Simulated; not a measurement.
**VSe2: a trial structure relaxed**

Aim: relax VSe2 from this start, cubic Laves (C15) type (Fd-3m, No. 227), and see where it ends.

Program: an electronic-structure code. Level of theory: DFT PBE, scalar-relativistic, plane waves, PAW. These are calculated values, not measurements.

## Step 1: Starting point

The structure is cubic, space group Fd-3m (No. 227). The conventional cell has a = 7.835 Å, b = 7.835 Å, c = 7.835 Å, α = 90.00°, β = 90.00°, γ = 90.00°. Around V (site symmetry -43m) lie 12 Se at 3.25 Å and 4 V at 3.39 Å. Se (site symmetry -3m) has 6 Se at 2.77 Å and 6 V at 3.25 Å as nearest neighbours.

Coordinates:

```xyz
6
Lattice="0.0000 3.9174 3.9174 3.9174 0.0000 3.9174 3.9174 3.9174 0.0000" Properties=species:S:1:pos:R:3 pbc="T T T"
V     0.0000    0.0000    0.0000
V     1.9587    1.9587    1.9587
Se    4.8967    4.8967    4.8967
Se    4.8967    2.9380    2.9380
Se    2.9380    2.9380    4.8967
Se    2.9380    4.8967    2.9380
```

(A quick probe on a coarse mesh, which set the mesh and smearing, is not shown.)

## Step 3: Rough relaxation on the coarse mesh

input.yaml

```yaml
crystal:
  lattice:
    - [0.0, 3.9173729232, 3.9173729232]
    - [3.9173729232, 0.0, 3.9173729232]
    - [3.9173729232, 3.9173729232, 0.0]
  atoms:
    - { symbol: V, position: [0.0, 0.0, 0.0], spin: 3.49 }
    - { symbol: V, position: [0.25, 0.25, 0.25], spin: 3.49 }
    - { symbol: Se, position: [0.625, 0.625, 0.625], spin: -0.16 }
    - { symbol: Se, position: [0.125, 0.625, 0.625], spin: -0.16 }
    - { symbol: Se, position: [0.625, 0.625, 0.125], spin: -0.16 }
    - { symbol: Se, position: [0.625, 0.125, 0.625], spin: -0.16 }
basis:
  ecutwfc: 420
kpoints:
  mp_grid: { grid: [4, 4, 4] }
hamiltonian:
  xc: pbe
scf:
  occupations: { method: gaussian, width: 0.1 }
  lower_state_search: "off"
output:
  forces: true
  stress: true
  eigenvalues: true
  populations: true
magnetization:
  spin_polarized: true
relax:
  adjacent_minimum: "off"
  f_tol: 0.04
  max_steps: 70
  cell: { stress_tol: 0.4 }
```

Launch:

```console
> dft run input.yaml --threads 1 --pin off --max-ram 2560MiB --backend cpu --events-out ev --progress --plain --runs-dir out
```

Further runs follow: full relaxation.

Before running it: what results should come out?

**Answer**, as computed:

Formation energies count from the elements, computed with the same settings in runs not shown here.

```
                          quantity                                                                      value
               cell (conventional)  a = 8.014 Å, b = 8.014 Å, c = 8.014 Å, α = 90.00°, β = 90.00°, γ = 90.00°
                       space group                                                            Fd-3m (No. 227)
                            volume                                                              21.45 Å³/atom
                   gap on the mesh                                                               none (metal)
formation energy from the elements                                                             +0.936 eV/atom
                    largest moment                                                                    3.30 μB
```

In words: The space group stayed Fd-3m, and from the first guess the volume went from 20.04 to 21.45 Å³/atom. The formation energy of +0.94 eV/atom is positive, so the elements lie lower than this structure; another structure of the compound can lie lower.

Wall times with 6 atoms in the input: PBE single point, 14 s; PBE cell relaxation (2 runs), 36 s to 2.2 min each. They ran on one thread of Arm Neoverse V2. The times give a sense of scale, and aren't a controlled comparison. The hosts were shared with other jobs. The program was a development build.
